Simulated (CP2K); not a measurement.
# C2H8BN (SMILES C=C[BH2-][NH3+]) at GFN2-xTB, part 2 of 2

CP2K 2026.2. Earlier steps stand in the parts before.

## (3) The distorted shape

Input file gas.inp:

```
&FORCE_EVAL
  METHOD QUICKSTEP
  &DFT
    &QS
      METHOD XTB
      EPS_DEFAULT 1.0E-10
      &XTB
        GFN_TYPE TBLITE
        &TBLITE
          METHOD GFN2
        &END TBLITE
        CHECK_ATOMIC_CHARGES F
      &END XTB
    &END QS
    &POISSON
      PERIODIC NONE
      POISSON_SOLVER ANALYTIC
    &END POISSON
    &SCF
      SCF_GUESS ATOMIC
      EPS_SCF 1.0E-06
      MAX_SCF 150
      ADDED_MOS 2
      &DIAGONALIZATION
        ALGORITHM STANDARD
      &END DIAGONALIZATION
      &MIXING
        METHOD DIRECT_P_MIXING
        ALPHA 0.4
      &END MIXING
    &END SCF
    &PRINT
      &MOMENTS
        PERIODIC F
        REFERENCE COM
        MAX_MOMENT 1
      &END MOMENTS
      &MO ON
        ENERGIES T
        OCCUPATION_NUMBERS T
        NDIGITS 6
        &EACH
          QS_SCF 0
        &END EACH
        ADD_LAST NUMERIC
      &END MO
      &HIRSHFELD OFF
      &END HIRSHFELD
    &END PRINT
  &END DFT
  &SUBSYS
    &CELL
      ABC 16.4 15.5 15
      PERIODIC NONE
    &END CELL
    &COORD
      UNIT bohr
      C     -3.5638553     2.0046404     1.1201276
      C     -1.6604872     1.4032029     0.1859264
      B      0.3542632    -1.2309506     0.1373491
      N      2.9251090    -0.8990618    -1.2502768
      H     -4.2998242     3.5136094     1.3310475
      H     -4.3713504     0.1486629     2.3220085
      H     -0.0946205     2.8580842    -0.5779123
      H     -0.7044786    -3.1133937    -0.9750004
      H      0.6553854    -2.4364220     2.2580810
      H      3.8613889    -2.3856696    -1.3138340
      H      3.7480885     0.6039414    -0.0662255
      H      2.6114069    -0.3517461    -3.2545411
    &END COORD
    &TOPOLOGY
      &CENTER_COORDINATES
      &END CENTER_COORDINATES
    &END TOPOLOGY
  &END SUBSYS
  &PRINT
    &FORCES ON
    &END FORCES
  &END PRINT
&END FORCE_EVAL

&GLOBAL
  PROJECT gas
  RUN_TYPE ENERGY_FORCE
  PRINT_LEVEL MEDIUM
&END GLOBAL
```

On the command line:

```sh
OMP_NUM_THREADS=1 cp2k.psmp -i gas.inp > gas.out 2>&1
```

Log:

```text
CP2K| version string:                                       CP2K version 2026.2
 CP2K| Input file name                                                   gas.inp

 GLOBAL| Basis set file name                                           BASIS_SET
 GLOBAL| Potential file name                                           POTENTIAL
 GLOBAL| Coordinate file name                                      __STD_INPUT__
 GLOBAL| Method name                                                        CP2K
 GLOBAL| Project name                                                        gas
 GLOBAL| Run type                                                   ENERGY_FORCE
 GLOBAL| FFT library                                                       FFTW3
 GLOBAL| Diagonalization library                                       ScaLAPACK
 GLOBAL| Global print level                                               MEDIUM
 GLOBAL| Total number of message passing processes                             1
 GLOBAL| Number of threads for this process                                    1
 GLOBAL| CPU model name                                                  UNKNOWN

 CELL| Volume [angstrom^3]:                                          3813.000000
 CELL| Vector a [angstrom]:      16.400     0.000     0.000   |a| =    16.400000
 CELL| Vector b [angstrom]:       0.000    15.500     0.000   |b| =    15.500000
 CELL| Vector c [angstrom]:       0.000     0.000    15.000   |c| =    15.000000
 CELL| Angle (b,c), alpha [degree]:                                    90.000000
 CELL| Angle (a,c), beta  [degree]:                                    90.000000
 CELL| Angle (a,b), gamma [degree]:                                    90.000000
 CELL| Numerically orthorhombic:                                             YES
 CELL| Periodicity                                                          NONE

 GENERATE|  Preliminary Number of Bonds generated:                             0
 GENERATE|  Achieved consistency in connectivity generation.

                  #####   #####        #     #   #     #       #
                 #     # #     #      #    ##### #     #   # #####  ####
                 #     # #           #       #   ###   #       #   #    #
                 #     #  #####     #        #   #  #  #   #   #   ######
                 #   # #       #   #         #   #   # #   #   #   #
                 #    #  #     #  #          #   #  #  # # #   #    #   #
                  #### #  #####  #           #   ###   ##  #   #     ###

                                   GFN2-xTB
                                 Version 0.0

 xTB| Parameter file                                             xTB1_parameters
 xTB| Basis expansion STO-NG                                                   6
 xTB| Basis expansion STO-NG for Hydrogen                                      4
 xTB| Repulsive pair potential accuracy                               0.1000E-09
 xTB| Repulsive enhancement factor                                      0.000000
 xTB| Halogen interaction potential                                            T
 xTB| Halogen interaction potential cutoff radius                         20.000
 xTB| Nonbonded interactions                                                   F
 xTB| vdW potential type:                                              DFTD3(BJ)
 xTB| D3 Dispersion: Parameter                                         dftd3.dat
 xTB| Huckel constants ks kp kd                        1.850     2.250     2.000
 xTB| Huckel constants ksp k2sh                                  2.080     2.850
 xTB| Mataga-Nishimoto exponent                                            2.000
 xTB| Repulsion potential exponent                                         1.500
 xTB| Coordination number scaling kcn(s) kcn(p) kc     0.006    -0.003    -0.005
 xTB| Electronegativity scaling                                           -0.007
 xTB| Halogen potential scaling kxr kx2                          1.300     0.440
 xTB| SCC mixer:                                                       AUTO
 xTB| tblite accuracy:                                                 1.000E+00
 xTB| tblite SCC mixer damping:                                            0.400
 xTB| tblite SCC mixer iterations:                                           250
 xTB| tblite SCC mixer memory:                                               250
 xTB| tblite SCC mixer solver:                                         GVD
 xTB| tblite SCC mixer omega0:                                         1.000E-02
 xTB| tblite SCC mixer min weight:                                     1.000E+00
 xTB| tblite SCC mixer max weight:                                     1.000E+05
 xTB| tblite SCC mixer weight factor:                                  1.000E-02

 ATOMIC KIND INFORMATION

  1. Atomic kind: C                                     Number of atoms:       2

     Orbital Basis Set                                                 C _STO-4G

       Number of orbital shell sets:                                           2
       Number of orbital shells:                                               2
       Number of primitive Cartesian functions:                                8
       Number of Cartesian basis functions:                                    4
       Number of spherical basis functions:                                    4
       Norm type:                                                              3

     AE Potential information for                                         Carbon
       Gaussian exponent of the core charge distribution:               3.373250
       Electronic configuration (s p d ...):                       2   2   0   0

[... 96 lines left out ...]
 PW_GRID|   Bounds   1             -7       7                Points:          15
 PW_GRID|   Bounds   2             -7       7                Points:          15
 PW_GRID|   Bounds   3             -7       7                Points:          15
 PW_GRID| Volume element (a.u.^3)   7.624         Volume (a.u.^3)     25731.3998
 PW_GRID| Grid span                                                    FULLSPACE

 POISSON| Solver                                                        ANALYTIC
 POISSON| Periodicity                                                       NONE

 Extrapolation method: initial_guess

 Number of electrons:                                                         24
 Number of occupied orbitals:                                                 12
 Number of molecular orbitals:                                                24

 Number of orbital functions:                                                 24
 Number of independent orbital functions:                                     24

 SCF WAVEFUNCTION OPTIMIZATION

  Step     Update method      Time    Convergence         Total energy    Change
  ------------------------------------------------------------------------------
     1 TBLite/Diag 0.40E+00    0.0     0.55940571       -12.0908920178 -1.21E+01
     2 TBLite/Diag 0.40E+00    0.0     0.50878409       -12.2389430628 -1.48E-01
     3 TBLite/Diag 0.40E+00    0.0     0.16520995       -12.3184169346 -7.95E-02
     4 TBLite/Diag 0.40E+00    0.0     0.01294006       -12.3185210712 -1.04E-04
     5 TBLite/Diag 0.40E+00    0.0     0.01086049       -12.3186000108 -7.89E-05
     6 TBLite/Diag 0.40E+00    0.0     0.00466615       -12.3186354969 -3.55E-05
     7 TBLite/Diag 0.40E+00    0.0     0.00048433       -12.3186355402 -4.33E-08
     8 TBLite/Diag 0.40E+00    0.0     0.00021704       -12.3186356712 -1.31E-07
     9 TBLite/Diag 0.40E+00    0.0     0.00003809       -12.3186356725 -1.30E-09
    10 TBLite/Diag 0.40E+00    0.0     0.00000470       -12.3186356726 -2.34E-11
    11 TBLite/Diag 0.40E+00    0.0     0.00000161       -12.3186356726 -2.74E-13
    12 TBLite/Diag 0.40E+00    0.0     0.00000095       -12.3186356726 -1.23E-12

  *** SCF run converged in    12 steps ***

  Core Hamiltonian energy:                                    -12.67505172586673
  Repulsive potential energy:                                   0.29198953546940
  Electrostatic energy:                                         0.07039802135394
  Self-consistent dispersion energy:                           -0.00597540994061
  Non-self consistent dispersion energy:                        0.00000390641781
  Correction for halogen bonding:                               0.00000000000000
  Electronic entropic energy:                                  -0.00000000000000
  Fermi energy:                                                -0.14972045175813

  Total energy:                                               -12.31863567256620
  Total energy (extrapolated to T->0):                        -12.31863567256620

 MULLIKEN POPULATION ANALYSIS

  # Atom   Element   Kind        Atomic population                    Net charge
       1     C          1                 4.078871                     -0.078871
       2     C          1                 4.095073                     -0.095073
       3     B          2                 2.845549                      0.154451
[... 8 lines of this table left out ...]
      12     H          4                 0.795945                      0.204055
 # Total charge                          24.000000                      0.000000

 TB_DIPOLE| Dipole type                                             non-periodic
 TB_DIPOLE| Ref. Point [Bohr]      15.46024249      14.68880364      14.62832846
 TB_DIPOLE| Moment [a.u.]           1.95157372       0.24245216      -0.93231942
 TB_DIPOLE| Moment [Debye]          4.96040514       0.61625186      -2.36971936
 TB_DIPOLE| Derivative [a.u.]       0.00000000       0.00000000       0.00000000

 MO| EIGENVALUES AND OCCUPATION NUMBERS
 MO|
 MO|  Index      Eigenvalue [a.u.]        Eigenvalue [eV]             Occupation
 MO|      1              -0.660126             -17.962935               2.000000
 MO|      2              -0.578803             -15.750038               2.000000
 MO|      3              -0.575502             -15.660207               2.000000
[... 20 lines of this table left out ...]
 MO|     24               1.372445              37.346116               0.000000
 MO| Sum:                                                              24.000000
 MO| E(Fermi):           -0.149720 a.u.         -4.074101 eV
 MO| Band gap:            0.211335 a.u.          5.750706 eV

 ENERGY| Total FORCE_EVAL ( QS ) energy [hartree]            -12.318635672566197

 FORCES| Atomic forces [hartree/bohr]
 FORCES|   Atom     x               y               z               |f|
 FORCES|      1 -1.49402170E-01 -1.75959565E-01  1.28531854E-01   2.64202979E-01
 FORCES|      2  3.42545239E-01 -7.95476540E-02 -1.30191327E-01   3.74986468E-01
 FORCES|      3 -7.03155376E-02 -5.09753591E-02  1.92184979E-02   8.89500574E-02
[... 9 lines of this table left out ...]
 FORCES| Sum     5.72458747E-17  9.88792381E-17  9.71445147E-17
 FORCES| Total atomic force                                       1.49970833E-16

 MEMORY| Estimated peak process memory [MiB]                                 140

 -------------------------------------------------------------------------------
 ----                             MULTIGRID INFO                            ----
 -------------------------------------------------------------------------------
 total grid count     :           756              cutoff [a.u.]            1.00

 -------------------------------------------------------------------------------
 -                                                                             -
 -                                T I M I N G                                  -
 -                                                                             -
 -------------------------------------------------------------------------------
 SUBROUTINE                       CALLS  ASD         SELF TIME        TOTAL TIME
                                MAXIMUM       AVERAGE  MAXIMUM  AVERAGE  MAXIMUM
 CP2K                                 1  1.0    0.004    0.004    0.056    0.056
 qs_forces                            1  2.0    0.000    0.000    0.045    0.045
 qs_energies                          1  3.0    0.000    0.000    0.041    0.041
 scf_env_do_scf                       1  4.0    0.000    0.000    0.035    0.035
 scf_env_do_scf_inner_loop           12  5.0    0.005    0.005    0.035    0.035
 qs_scf_new_mos                      12  6.0    0.000    0.000    0.020    0.020
 cp_dbcsr_plus_fm_fm_t               14  7.9    0.000    0.000    0.012    0.012
 calculate_dm_sparse                 13  7.0    0.000    0.000    0.012    0.012
 dbcsr_multiply_generic              14  8.9    0.001    0.001    0.009    0.009
 rebuild_ks_matrix                   13  6.8    0.000    0.000    0.009    0.009
 build_tblite_ks_matrix              13  7.8    0.008    0.008    0.009    0.009
 qs_ks_update_qs_env                 12  6.0    0.000    0.000    0.008    0.008
 copy_dbcsr_to_fm                    25  7.4    0.000    0.000    0.005    0.005
 qs_init_subsys                       1  2.0    0.001    0.001    0.005    0.005
 make_m2s                            28  9.9    0.000    0.000    0.005    0.005
 -------------------------------------------------------------------------------

 -------------------------------------------------------------------------------
```

Run time: 0.47 s. Hardware: 1 thread of Arm Neoverse N1, shared host; peak memory 0.14 GiB.

## (4) Results

The summary covers parts 1 to 2.

At GFN2-xTB:

| quantity | value |
| --- | --- |
| first shape: total energy | -12.46240 Eh |
| first shape: dipole moment (from atomic charges alone) | 5.41 D |
| first shape: HOMO energy | -9.32 eV |
| first shape: LUMO energy | -4.15 eV |
| first shape: HOMO–LUMO gap | 5.18 eV |
| first shape: largest force on an atom | 0.021 eV/Å |
| distorted shape: total energy | -12.31864 Eh |
| distorted shape: dipole moment (from atomic charges alone) | 5.53 D |
| distorted shape: HOMO energy | -8.93 eV |
| distorted shape: LUMO energy | -3.18 eV |
| distorted shape: HOMO–LUMO gap | 5.75 eV |
| distorted shape: largest force on an atom | 19.283 eV/Å |
| energy change with the atoms displaced | 3.912 eV |

In words: With the atoms displaced the energy rises by 3.91 eV (90 kcal/mol). The dipole (first shape) comes from point charges on the atoms alone, without atomic dipoles, so it is partial. The dipole (distorted shape) comes from point charges on the atoms alone, without atomic dipoles, so it is partial.
